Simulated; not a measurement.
# Tm3C2: what a guessed cell relaxes into

The task: take a trial cell of Tm3C2 to zero force and stress.

Computed with an electronic-structure code (DFT PBE, scalar-relativistic, plane waves, PAW; 4f electrons in the core of a trivalent norm-conserving potential, unless a step's input says otherwise).

### Step 1. The structure to begin with

Symmetry: P6/mmm, No. 191, hexagonal system. Conventional cell: a = 3.694 Å, b = 3.694 Å, c = 9.379 Å, α = 90.00°, β = 90.00°, γ = 120.00°. Tm (site symmetry 6mm) is surrounded by 1 Tm at 2.63 Å. Tm (site symmetry 6/mmm) is surrounded by 6 C at 2.13 Å. C (site symmetry -6m2) has 3 Tm at 2.13 Å and 3 C at 2.13 Å in its first shell of neighbours.

Coordinates:

```
CELL_PARAMETERS angstrom
3.69367 0.00000 0.00000
-1.84684 3.19881 0.00000
0.00000 0.00000 9.37875
ATOMIC_POSITIONS crystal
Tm 0.00000 0.00000 0.21937
Tm 0.00000 0.00000 0.78063
Tm 0.00000 0.00000 0.50000
C 0.33333 0.66667 0.50000
C 0.66667 0.33333 0.50000
```

Recipe of the guess: random cell by space group and Wyckoff sites (P6/mmm, No. 191). Lengths come from tabulated atomic sizes and are only a guess.

### Step 2. Probe: one point on a coarse mesh

The input, input.yaml:

```yaml
crystal:
  lattice:
    - [3.69367096, 0.0, 0.0]
    - [-1.84683548, 3.19881289, 0.0]
    - [0.0, 0.0, 9.37874988]
  atoms:
    - { symbol: Tm, position: [0.0, 0.0, 0.2193711] }
    - { symbol: Tm, position: [0.0, 0.0, 0.7806289] }
    - { symbol: Tm, position: [0.0, 0.0, 0.5] }
    - { symbol: C, position: [0.33333333, 0.66666667, 0.5] }
    - { symbol: C, position: [0.66666667, 0.33333333, 0.5] }
basis:
  ecutwfc: 690
kpoints:
  mp_grid: { grid: [6, 6, 2] }
hamiltonian:
  xc: pbe
  pseudopotentials:
    kind: paw
    paw: { Tm: "pseudopotentials/pbe/nc/lanthanide_3plus/Tm.nc.paw" }
scf:
  occupations: { method: gaussian, width: 0.1 }
  lower_state_search: "off"
output:
  forces: true
  stress: true
  eigenvalues: true
```

The run is started by

```bash
$ dft run input.yaml --threads 1 --pin off --max-ram 2560MiB --backend cpu --events-out ev --progress --plain --runs-dir out
```

The program printed, cut to the lines that bear on the results:

```text
[...]
SCF converged after 9 iterations
Free energy (F): -4234.296456 eV
[...]
E sigma→0 (E₀):  -4234.269983 eV
Entropy (-TS):   -0.052947 eV (-10.589 meV/atom)
Fermi energy:    9.458211 eV
[...]
--- Forces (eV/Å), atoms counted from 1 ---
  atom   1  Tm     0.00000000    -0.00000000    -3.11484278
  atom   2  Tm     0.00000000     0.00000000     3.11484278
  atom   3  Tm    -0.00000000     0.00000000     0.00000000
  atom   4  C      0.00000000     0.00000000     0.00000000
  atom   5  C     -0.00000000    -0.00000000    -0.00000000
[...]
--- Stress (GPa, compression-positive) ---
       16.785384      -0.000000       0.000000
       -0.000000      16.785384       0.000000
        0.000000       0.000000      14.591380
  P = ⅓ Tr σ = 16.0540 GPa (160.540 kbar)
--- Band table (eV; the first three rows and the last of 14) ---
  k-point 0: bands = ["-44.1471", "-44.1419", "-41.4180", "-17.4507", "-17.0531", "-16.7832", "-16.7832", "-16.7735", "-16.7735", "-14.7418", "-14.7418", "-14.4687", "-4.4543", "2.9920", "2.9920", "3.8092", "4.2513", "5.1801", "7.7508", "8.8215", "9.7108", "10.8799", "11.0586", "11.0586", [...]
[...]
```

It took 3.8 s on 1 thread of Arm Neoverse V2, shared host; peak memory 0.38 GiB.

Read-out: pressure 16.1 GPa, largest force 3.11 eV/Å, gap on this mesh none (metal). A cheap, loose relaxation comes first.

### Step 3. Rough relaxation on the coarse mesh

Edit input.yaml of step 2 so:

```diff
@@ -27 +27,6 @@
   eigenvalues: true
+relax:
+  adjacent_minimum: "off"
+  f_tol: 0.04
+  max_steps: 70
+  cell: { stress_tol: 0.4 }
```

The run is started by

```bash
$ dft run input.yaml --threads 1 --pin off --max-ram 2560MiB --backend cpu --events-out ev --progress --plain --runs-dir out
```

The program printed:

```text
Warning: RAYON_NUM_THREADS=1 ignored (pool sized by the plan → 1); use --threads N
Tm: read from a norm-conserving record beside PAW files; such a site has no one-centre terms, and under a hybrid no exact exchange with its core (scaled_semilocal), whatever hamiltonian.pseudopotentials.frozen_core_exchange says
Engine: dft, aarch64-unknown-linux-gnu
Pseudopotentials: kind: paw
Pseudopotential: Tm, nc, valence charge 11, recommended cutoff 680.284656 eV (normal), <dir>
Pseudopotential: C, paw, valence charge 4, recommended cutoff 420 eV (normal), C.paw
Functional definition: PBE
  parameter kappa = 0.804
  parameter beta = 0.06672455060314922
  exchange = pbe_x(kappa = kappa, mu = beta*pi^2/3)
  correlation = pbe_c(beta = beta)
Crystal: 5 atoms, lattice volume = 110.813 Å³
Basis set: ecut = 690 eV, 4535 PW (Γ), exchange–correlation on 64×64×162 points (8 copies of the dense FFT grid, shifted against one another)
Bands: 26, of which v1, the nominal top of the filled ones, is band 21 counted from 1 (20 counted from 0)
Symmetry: 24 space group operations
Space group: P6/mmm (ITA 191), of the structure as read, at distance tolerance 4.8e-5 Å
k-points: 14 of 72
Non-local potential: Tm, projectors of the file, l = 0: 2, l = 1: 2, l = 2: 2, l = 3: 1
Non-local potential: C, projectors of the file, l = 0: 2, l = 1: 2, l = 2: 1
PAW form: soft (Blöchl's): semilocal exchange-correlation on the pseudo side does not see the compensation charge
PAW one-centre angular grid: C, 110 points (default); XC on 64 Gauss nodes
Initial density: superposition of atomic densities (chi_scale 0.1, normalization cell, long waves 8 % of neutral atoms (reshape's long-wave potential 1.08 eV rms, cloud 2.66 Å wide))
Initial wavefunctions: pseudopotential atomic-orbital guess
Functional: x = pbe(κ = 0.804, μ = 0.2195149727645171), c = pbe(β = 0.06672455060314922)
SCF iter   1: F=—  HF=-4234.548859 eV  |F-HF|=—  |Δ(HF+E_count)|=         —  Δρ=2.54e-2  dr2=1.60e0  ethr=3.10e-3  ⟨swp⟩=4.9  Hψ=1488  notcnv=0
preconditioner: auto → Kerker (q_TF=auto, 2.312 Å⁻¹)  [metal: Δε(μ)=0.022 eV  Ē_g=5.204 eV  σ=0.100 eV  W_gap=0.12  n_scr=24 (ndim 8)  ℏωp=14.5 eV  f_vac=0.000  D(μ)=8.27/eV (n_scr^D=94)]
SCF iter   2: F=—  HF=-4234.424541 eV  |F-HF|=—  |Δ(HF+E_count)|=   1.24e-1  Δρ=1.48e-2  dr2=8.54e-1  ethr=3.10e-3  ⟨swp⟩=1.1  Hψ=477  notcnv=0
SCF iter   3: F=—  HF=-4234.300762 eV  |F-HF|=—  |Δ(HF+E_count)|=   1.24e-1  Δρ=3.40e-3  dr2=3.19e-2  ethr=2.08e-3  ⟨swp⟩=2.2  Hψ=488  notcnv=0  defer=1
SCF iter   4: F=—  HF=-4234.296530 eV  |F-HF|=—  |Δ(HF+E_count)|=   4.23e-3  Δρ=1.68e-3  dr2=1.62e-2  ethr=7.78e-5  ⟨swp⟩=2.3  Hψ=557  notcnv=0  defer=1
SCF iter   5: F=—  HF=-4234.296158 eV  |F-HF|=—  |Δ(HF+E_count)|=   3.72e-4  Δρ=5.07e-4  dr2=3.98e-4  ethr=3.94e-5  ⟨swp⟩=1.1  Hψ=365  notcnv=0  defer=1
SCF iter   6: F=—  HF=-4234.296258 eV  |F-HF|=—  |Δ(HF+E_count)|=   9.99e-5  Δρ=1.24e-4  dr2=4.88e-5  ethr=9.71e-7  ⟨swp⟩=1.9  Hψ=434  notcnv=0  defer=1
SCF iter   7: F=—  HF=-4234.296456 eV  |F-HF|=—  |Δ(HF+E_count)|=   1.99e-4  Δρ=2.48e-5  dr2=9.84e-7  ethr=1.19e-7  ⟨swp⟩=1.4  Hψ=377  notcnv=0  defer=1
SCF iter   8: F=—  HF=-4234.296456 eV  |F-HF|=—  |Δ(HF+E_count)|=   2.85e-7  Δρ=7.31e-6  dr2=1.63e-7  ethr=2.44e-10  ⟨swp⟩=6.9  Hψ=1641  notcnv=0
SCF iter   9: F=-4234.296456 eV  HF=-4234.296456 eV  |F-HF|=2.76e-10  |Δ(HF+E_count)|=   1.60e-8  Δρ=1.55e-6  dr2=3.85e-9  ethr=2.44e-10  ⟨swp⟩=4.0  Hψ=1076  notcnv=0
SCF 1 converged in 9 iterations: F = -4234.296456 eV  dr2 = 3.85e-9
relax step   1: F+E_penalty+E_count = -4234.29645649 eV  Δ(F+E_penalty+E_count) = +0.000e0 eV  max|allowed force component| = 3.115e0 eV/Å  Δτ_max = 0.0000 Å  P = +16.054 GPa  Ω = 110.813 Å³  (9 SCF iters, dr2 threshold 1.00e-7 eV, accepted)
Crystal: 5 atoms, lattice volume = 118.450 Å³
Basis set: ecut = 690 eV, 4871 PW (Γ), exchange–correlation on 64×64×162 points (8 copies of the dense FFT grid, shifted against one another)
Initial density: handed on by an earlier stage of this run
Initial wavefunctions: those handed on with the density
SCF iter   1: F=—  HF=-4236.064844 eV  |F-HF|=—  |Δ(HF+E_count)|=         —  Δρ=1.79e-2  dr2=2.98e0  ethr=3.10e-3  ⟨swp⟩=7.6  Hψ=1609  notcnv=0
preconditioner: auto → Kerker (q_TF=auto, 2.286 Å⁻¹)  [metal: Δε(μ)=0.052 eV  Ē_g=4.888 eV  σ=0.100 eV  W_gap=0.27  n_scr=24 (ndim 8)  ℏωp=14.1 eV  f_vac=0.000  D(μ)=5.36/eV (n_scr^D=50)]
SCF iter   2: F=—  HF=-4235.887376 eV  |F-HF|=—  |Δ(HF+E_count)|=   1.77e-1  Δρ=9.12e-3  dr2=9.47e-1  ethr=3.10e-3  ⟨swp⟩=1.0  Hψ=476  notcnv=0  defer=1
SCF iter   3: F=—  HF=-4235.820989 eV  |F-HF|=—  |Δ(HF+E_count)|=   6.64e-2  Δρ=4.81e-3  dr2=1.34e-1  ethr=2.31e-3  ⟨swp⟩=2.1  Hψ=440  notcnv=0  defer=1
SCF iter   4: F=—  HF=-4235.815994 eV  |F-HF|=—  |Δ(HF+E_count)|=   4.99e-3  Δρ=2.11e-3  dr2=4.35e-2  ethr=3.28e-4  ⟨swp⟩=1.4  Hψ=481  notcnv=0  defer=2
SCF iter   5: F=—  HF=-4235.814521 eV  |F-HF|=—  |Δ(HF+E_count)|=   1.47e-3  Δρ=1.47e-3  dr2=2.18e-2  ethr=1.06e-4  ⟨swp⟩=1.0  Hψ=362  notcnv=0  defer=2
SCF iter   6: F=—  HF=-4235.813440 eV  |F-HF|=—  |Δ(HF+E_count)|=   1.08e-3  Δρ=5.41e-4  dr2=3.17e-3  ethr=5.32e-5  ⟨swp⟩=1.0  Hψ=362  notcnv=0  defer=2
SCF iter   7: F=—  HF=-4235.813299 eV  |F-HF|=—  |Δ(HF+E_count)|=   1.41e-4  Δρ=5.56e-5  dr2=1.50e-5  ethr=7.74e-6  ⟨swp⟩=1.1  Hψ=363  notcnv=0  defer=2
SCF iter   8: F=—  HF=-4235.813499 eV  |F-HF|=—  |Δ(HF+E_count)|=   2.01e-4  Δρ=1.31e-5  dr2=1.55e-6  ethr=3.66e-8  ⟨swp⟩=2.0  Hψ=397  notcnv=0  defer=2
SCF iter   9: F=-4235.813499 eV  HF=-4235.813499 eV  |F-HF|=8.33e-9  |Δ(HF+E_count)|=   3.66e-9  Δρ=2.59e-6  dr2=1.48e-8  ethr=1.22e-9  ⟨swp⟩=6.1  Hψ=1506  notcnv=0
SCF 2 converged in 9 iterations: F = -4235.813499 eV  dr2 = 1.48e-8
relax step   2: F+E_penalty+E_count = -4235.81349926 eV  Δ(F+E_penalty+E_count) = -1.517e0 eV  max|allowed force component| = 1.872e0 eV/Å  Δτ_max = 0.1946 Å  P = +6.872 GPa  Ω = 118.450 Å³  energy of the carried Pulay correction = -1.228e-2 eV  (9 SCF iters, dr2 threshold 5.00e-7 eV, accepted)
Crystal: 5 atoms, lattice volume = 121.227 Å³
Basis set: ecut = 690 eV, 4979 PW (Γ), exchange–correlation on 64×64×162 points (8 copies of the dense FFT grid, shifted against one another)
SCF iter   1: F=—  HF=-4236.725005 eV  |F-HF|=—  |Δ(HF+E_count)|=         —  Δρ=1.45e-2  dr2=2.00e0  ethr=3.10e-3  ⟨swp⟩=8.1  Hψ=1710  notcnv=0
preconditioner: auto → Kerker (q_TF=auto, 2.277 Å⁻¹)  [metal: Δε(μ)=0.067 eV  Ē_g=4.785 eV  σ=0.100 eV  W_gap=0.36  n_scr=24 (ndim 8)  ℏωp=13.9 eV  f_vac=0.000  D(μ)=2.06/eV (n_scr^D=4)]
SCF iter   2: F=—  HF=-4236.597726 eV  |F-HF|=—  |Δ(HF+E_count)|=   1.27e-1  Δρ=8.09e-3  dr2=7.42e-1  ethr=3.10e-3  ⟨swp⟩=1.0  Hψ=476  notcnv=0
SCF iter   3: F=—  HF=-4236.530630 eV  |F-HF|=—  |Δ(HF+E_count)|=   6.71e-2  Δρ=3.90e-3  dr2=1.04e-1  ethr=1.81e-3  ⟨swp⟩=2.1  Hψ=464  notcnv=0  defer=1
SCF iter   4: F=—  HF=-4236.527883 eV  |F-HF|=—  |Δ(HF+E_count)|=   2.75e-3  Δρ=1.99e-3  dr2=5.02e-2  ethr=2.53e-4  ⟨swp⟩=1.1  Hψ=478  notcnv=0  defer=3
SCF iter   5: F=—  HF=-4236.526300 eV  |F-HF|=—  |Δ(HF+E_count)|=   1.58e-3  Δρ=1.48e-3  dr2=2.54e-2  ethr=1.22e-4  ⟨swp⟩=1.0  Hψ=361  notcnv=0  defer=3
SCF iter   6: F=—  HF=-4236.525204 eV  |F-HF|=—  |Δ(HF+E_count)|=   1.10e-3  Δρ=8.21e-4  dr2=7.42e-3  ethr=6.20e-5  ⟨swp⟩=1.0  Hψ=361  notcnv=0  defer=3
SCF iter   7: F=—  HF=-4236.524839 eV  |F-HF|=—  |Δ(HF+E_count)|=   3.65e-4  Δρ=1.77e-4  dr2=3.42e-4  ethr=1.81e-5  ⟨swp⟩=1.0  Hψ=361  notcnv=0  defer=3
SCF iter   8: F=—  HF=-4236.525016 eV  |F-HF|=—  |Δ(HF+E_count)|=   1.77e-4  Δρ=1.39e-5  dr2=1.65e-6  ethr=8.33e-7  ⟨swp⟩=1.0  Hψ=361  notcnv=0  defer=3
SCF iter   9: F=-4236.525016 eV  HF=-4236.525016 eV  |F-HF|=1.79e-7  |Δ(HF+E_count)|=   3.96e-7  Δρ=3.77e-6  dr2=1.91e-7  ethr=1.22e-9  ⟨swp⟩=8.1  Hψ=1473  notcnv=0
SCF 3 converged in 9 iterations: F = -4236.525016 eV  dr2 = 1.91e-7
relax step   3: F+E_penalty+E_count = -4236.52501593 eV  Δ(F+E_penalty+E_count) = -7.115e-1 eV  max|allowed force component| = 1.076e0 eV/Å  Δτ_max = 0.1948 Å  P = +2.761 GPa  Ω = 121.227 Å³  energy of the carried Pulay correction = -1.655e-2 eV  (9 SCF iters, dr2 threshold 5.00e-7 eV, accepted)
[... 11 lines left out ...]
relax step   4: F+E_penalty+E_count = -4236.65112933 eV  Δ(F+E_penalty+E_count) = -1.261e-1 eV  max|allowed force component| = 7.679e-1 eV/Å  Δτ_max = 0.1963 Å  P = +1.376 GPa  Ω = 122.089 Å³  energy of the carried Pulay correction = -1.786e-2 eV  (7 SCF iters, dr2 threshold 5.00e-7 eV, accepted)
[... 12 lines left out ...]
relax step   5: F+E_penalty+E_count = -4236.71723336 eV  Δ(F+E_penalty+E_count) = -6.610e-2 eV  max|allowed force component| = 2.308e-1 eV/Å  Δτ_max = 0.0790 Å  P = +0.948 GPa  Ω = 123.720 Å³  energy of the carried Pulay correction = -2.030e-2 eV  (7 SCF iters, dr2 threshold 5.00e-7 eV, accepted)
[... 11 lines left out ...]
relax step   6: F+E_penalty+E_count = -4236.72655779 eV  Δ(F+E_penalty+E_count) = -9.324e-3 eV  max|allowed force component| = 1.209e-2 eV/Å  Δτ_max = 0.0322 Å  P = -0.031 GPa  Ω = 126.391 Å³  energy of the carried Pulay correction = -2.422e-2 eV  (6 SCF iters, dr2 threshold 5.00e-7 eV, accepted)
[... 12 lines left out ...]
relax step   7: F+E_penalty+E_count = -4236.77643315 eV  Δ(F+E_penalty+E_count) = -4.988e-2 eV  max|allowed force component| = 1.198e-2 eV/Å  Δτ_max = 0.0000 Å  P = +0.492 GPa  Ω = 126.391 Å³  stress off target by 6.37e-1 GPa  SCF on the basis re-selected at this cell (its energy is not comparable with the rows above)  (6 SCF iters)
[... 13 lines left out ...]
relax step   8: F+E_penalty+E_count = -4236.77688157 eV  Δ(F+E_penalty+E_count) = -4.484e-4 eV  max|allowed force component| = 2.718e-3 eV/Å  Δτ_max = 0.0009 Å  P = +0.093 GPa  Ω = 127.400 Å³  energy of the carried Pulay correction = -1.506e-3 eV  (6 SCF iters, dr2 threshold 5.00e-7 eV, accepted)
iter 1 solved again at ethr=2.91e-8 eV; its pass at ethr=3.10e-3 eV (dr2=1.19e-5 eV) is discarded
SCF iter   1: F=—  HF=-4236.778468 eV  |F-HF|=—  |Δ(HF+E_count)|=         —  Δρ=3.32e-5  dr2=8.62e-8  ethr=2.91e-8  ⟨swp⟩=4.2  Hψ=2787  notcnv=0
preconditioner: auto → Kerker (q_TF=auto, 2.259 Å⁻¹)  [metal: Δε(μ)=0.057 eV  Ē_g=4.719 eV  σ=0.100 eV  W_gap=0.31  n_scr=24 (ndim 8)  ℏωp=13.6 eV  f_vac=0.000  D(μ)=3.84/eV (n_scr^D=36)]
SCF iter   2: F=—  HF=-4236.778407 eV  |F-HF|=—  |Δ(HF+E_count)|=   6.10e-5  Δρ=1.72e-5  dr2=2.35e-8  ethr=2.10e-10  ⟨swp⟩=2.8  Hψ=604  notcnv=0
iter 3 did not close the SCF: its close was put off for the readings that it lacked (scf_convergence_deferred on its scf_iter line)
SCF iter   3: F=-4236.778407 eV  HF=-4236.778407 eV  |F-HF|=3.64e-12  |Δ(HF+E_count)|=   1.11e-7  Δρ=4.67e-7  dr2=2.06e-10  ethr=5.74e-11  ⟨swp⟩=2.0  Hψ=603  notcnv=0
iter 4 did not close the SCF: its close was put off for the readings that it lacked (scf_convergence_deferred on its scf_iter line)
SCF iter   4: F=-4236.778407 eV  HF=-4236.778407 eV  |F-HF|=1.82e-12  |Δ(HF+E_count)|=  5.00e-11  Δρ=1.41e-7  dr2=3.44e-11  ethr=1.00e-12  ⟨swp⟩=2.1  Hψ=523  notcnv=0
iter 5 did not close the SCF: its close was put off for the readings that it lacked (scf_convergence_deferred on its scf_iter line)
SCF iter   5: F=-4236.778407 eV  HF=-4236.778407 eV  |F-HF|=9.09e-13  |Δ(HF+E_count)|=  9.09e-12  Δρ=3.57e-8  dr2=2.03e-12  ethr=1.00e-12  ⟨swp⟩=1.0  Hψ=364  notcnv=0
iter 6 did not close the SCF: its close was put off for the readings that it lacked (scf_convergence_deferred on its scf_iter line)
SCF iter   6: F=-4236.778407 eV  HF=-4236.778407 eV  |F-HF|=1.82e-12  |Δ(HF+E_count)|=  9.09e-13  Δρ=8.00e-9  dr2=1.73e-13  ethr=1.00e-12  ⟨swp⟩=1.0  Hψ=364  notcnv=0
SCF iter   7: F=-4236.778407 eV  HF=-4236.778407 eV  |F-HF|=1.82e-12  |Δ(HF+E_count)|=  9.09e-13  Δρ=2.55e-9  dr2=5.72e-14  ethr=1.00e-12  ⟨swp⟩=1.2  Hψ=807  notcnv=0
SCF 9 converged in 7 iterations: F = -4236.778407 eV  dr2 = 5.72e-14
relax step   9: F+E_penalty+E_count = -4236.77840684 eV  Δ(F+E_penalty+E_count) = -1.525e-3 eV  max|allowed force component| = 2.698e-3 eV/Å  Δτ_max = 0.0000 Å  P = +0.098 GPa  Ω = 127.400 Å³  stress off target by 1.41e-1 GPa  SCF on the basis re-selected at this cell (its energy is not comparable with the rows above)  (7 SCF iters)
basis re-selected at this cell: Δ(F+E_penalty+E_count) = -1.525e-3 eV, ΔP = +0.005 GPa vs the last step (what re-selecting the basis moved, of the pressure what is left beyond the Pulay correction that the steps carried, after the strain that the cell walked since its last selection, with what the two solves' SCF thresholds leave and, on support functions, any second-order correction that the steps lacked; it is no measure of the basis error at this ecutwfc). This SCF's stress stands 1.41e-1 GPa from its target on what of the cell is left free (relax.cell.stress_tol is 4.00e-1 GPa) and its largest allowed force component is 2.70e-3 eV/Å (relax.f_tol is 4.00e-2 eV/Å): within both
SCF converged after 7 iterations
Free energy (F): -4236.778407 eV
Harris-Foulkes:  -4236.778407 eV  (|F-HF|=1.82e-12)
Internal energy: -4236.759188 eV  (E = F + TS)
E sigma→0 (E₀):  -4236.768797 eV
Entropy (-TS):   -0.019219 eV (-3.844 meV/atom)
Fermi energy:    7.751339 eV
--- Per-component energies (eV) ---
  E_band       = -529.352284
  E_kinetic    = 1093.924611
  E_local      = -2670.277421  (includes V_loc(G=0)·N_el)
  E_nonlocal   = 4.066254
  E_hartree    = 897.665871
  E_xc         = -1040.696015
  E_vxc        = -742.610845  (∫ρ·V_xc dr)
  E_paw        = -195.723865  (= ΣΔE_a)
  E_vpaw       = -9.786620  (= ΣTr[D̂ρ^β])
  E_aug_tail   = 0.000001  (compensation charges beyond the density's cutoff)
  E_ewald      = -2325.718624
  E_smearing   = -0.019219  (= −TS)
  E_closure    = -0.000000  (closes the sum)
  Σ components = -4236.778407   (vs F -4236.778407, Δ=0.00e0)
--- Forces (eV/Å), atoms counted from 1 ---
  atom   1  Tm     0.00000000     0.00000000     0.00269817
  atom   2  Tm    -0.00000000    -0.00000000    -0.00269817
  atom   3  Tm     0.00000000    -0.00000000     0.00000000
  atom   4  C     -0.00000000     0.00000000     0.00000000
  atom   5  C     -0.00000000    -0.00000000    -0.00000000
  max |Σ_I F_I| component: 5.92e-16 eV/Å
--- Stress (GPa, compression-positive) ---
        0.141259      -0.000000      -0.000000
       -0.000000       0.141259       0.000000
       -0.000000       0.000000       0.012467
  P = ⅓ Tr σ = 0.0983 GPa (0.983 kbar)
--- Band table (eV; the first three rows and the last of 14) ---
  k-point 0: bands = ["-46.0119", "-45.9837", "-43.5498", "-18.9806", "-18.6656", "-18.6656", "-18.6223", "-18.6223", "-18.5867", "-16.6222", "-16.6017", "-16.6017", "-4.8727", "1.8838", "2.6826", "2.6826", "3.4872", "3.8216", "6.3319", "7.1084", "8.2445", "9.3273", "9.3273", "9.5051", "9.8012", "9.8012"]
  k-point 1: bands = ["-46.0118", "-45.9837", "-43.5498", "-18.9964", "-18.6656", "-18.6656", "-18.6225", "-18.6225", "-18.5655", "-16.6286", "-16.6018", "-16.6018", "-4.8718", "1.8838", "2.6827", "2.6827", "3.1509", "4.9103", "5.1762", "7.7683", "7.8644", "9.3056", "9.3056", "9.5046", "9.6595", "9.6595"]
  k-point 2: bands = ["-46.0108", "-45.9826", "-43.5477", "-18.9763", "-18.6953", "-18.6730", "-18.6501", "-18.6291", "-18.5834", "-16.6982", "-16.6241", "-16.6149", "-4.4000", "0.2959", "3.1063", "3.9300", "3.9712", "4.8347", "6.6448", "7.1855", "8.0670", "8.7424", "8.8275", "9.4989", "9.6259", "9.6854"]
  k-point 13: bands = ["-46.0070", "-45.9791", "-43.5404", "-18.9768", "-18.7478", "-18.7478", "-18.7004", "-18.7004", "-18.5520", "-16.8610", "-16.8610", "-16.5953", "-1.6628", "-1.6628", "2.6635", "5.3208", "5.3208", "7.2083", "7.3647", "7.3647", "7.8294", "7.8294", "8.0195", "8.5293", "8.5293", "9.2759"]
--- Relaxed structure (7 steps of the walk, 7 accepted, 2 SCFs on fresh bases) ---
  F+E_penalty+E_count = -4236.77840684 eV   max|allowed force component| = 2.698e-3 eV/Å   (the final SCF, on the basis selected at the relaxed cell)
  cell:  # Å, volume = 127.3996 Å³
    - [3.926965972837943, 4.936814066246941e-35, 9.873628132493883e-35]
    - [-1.9634829864189716, 3.4008522922747306, 4.7526222792155075e-18]
    - [5.014105998459178e-34, 1.393443668055062e-17, 9.539442536787671]
  atoms:
    - { symbol: Tm, position: [-1.5559363717275089e-18, -3.111872743455017e-18, 0.16201141833846738] }
    - { symbol: Tm, position: [1.55593637172751e-18, 3.111872743455018e-18, 0.8379885816615326] }
    - { symbol: Tm, position: [-5.7777898331617076e-34, 0.0, 0.5] }
    - { symbol: C, position: [0.33333333333333337, 0.6666666666666667, 0.5] }
    - { symbol: C, position: [0.6666666666666667, 0.33333333333333337, 0.5] }
```

Wall time 39 s (1 thread of Arm Neoverse V2, shared host); peak memory 0.43 GiB.

Step by step:

| step | energy from step 1 (eV/cell) | largest force component (eV/Å) | pressure (GPa) | volume (Å³) |
| --- | --- | --- | --- | --- |
| 1 | 0.0000 | 3.1148 | 16.05 | 110.81 |
| 2 | -1.5170 | 1.8718 | 6.87 | 118.45 |
| 3 | -2.2286 | 1.0759 | 2.76 | 121.23 |
| 4 | -2.3547 | 0.7679 | 1.38 | 122.09 |
| 5 | -2.4208 | 0.2308 | 0.95 | 123.72 |
| 6 | -2.4301 | 0.0121 | -0.03 | 126.39 |
| 7 | -2.4800 | 0.0120 | 0.49 | 126.39 |
| 8 | -2.4804 | 0.0027 | 0.09 | 127.40 |
| 9 | -2.4820 | 0.0027 | 0.10 | 127.40 |

Step 1 is the start. Steps 7, 9 each repeat the geometry before them on a plane-wave basis chosen anew, so the energy can jump there without any move.

|  | before | after | change |
| --- | --- | --- | --- |
| a (Å) | 3.694 | 3.927 | +6.3 % |
| b (Å) | 3.694 | 3.927 | +6.3 % |
| c (Å) | 9.379 | 9.539 | +1.7 % |
| volume (Å³/atom) | 22.16 | 25.48 | +15.0 % |
| shortest distance (Å) | 2.133 | 2.267 | +6.3 % |
| space group (0.01 Å) | P6/mmm | P6/mmm | same |

The run keeps the 24 symmetry operations of the start, so it could not have lowered the symmetry.

(Continued in part 2 of 2.)
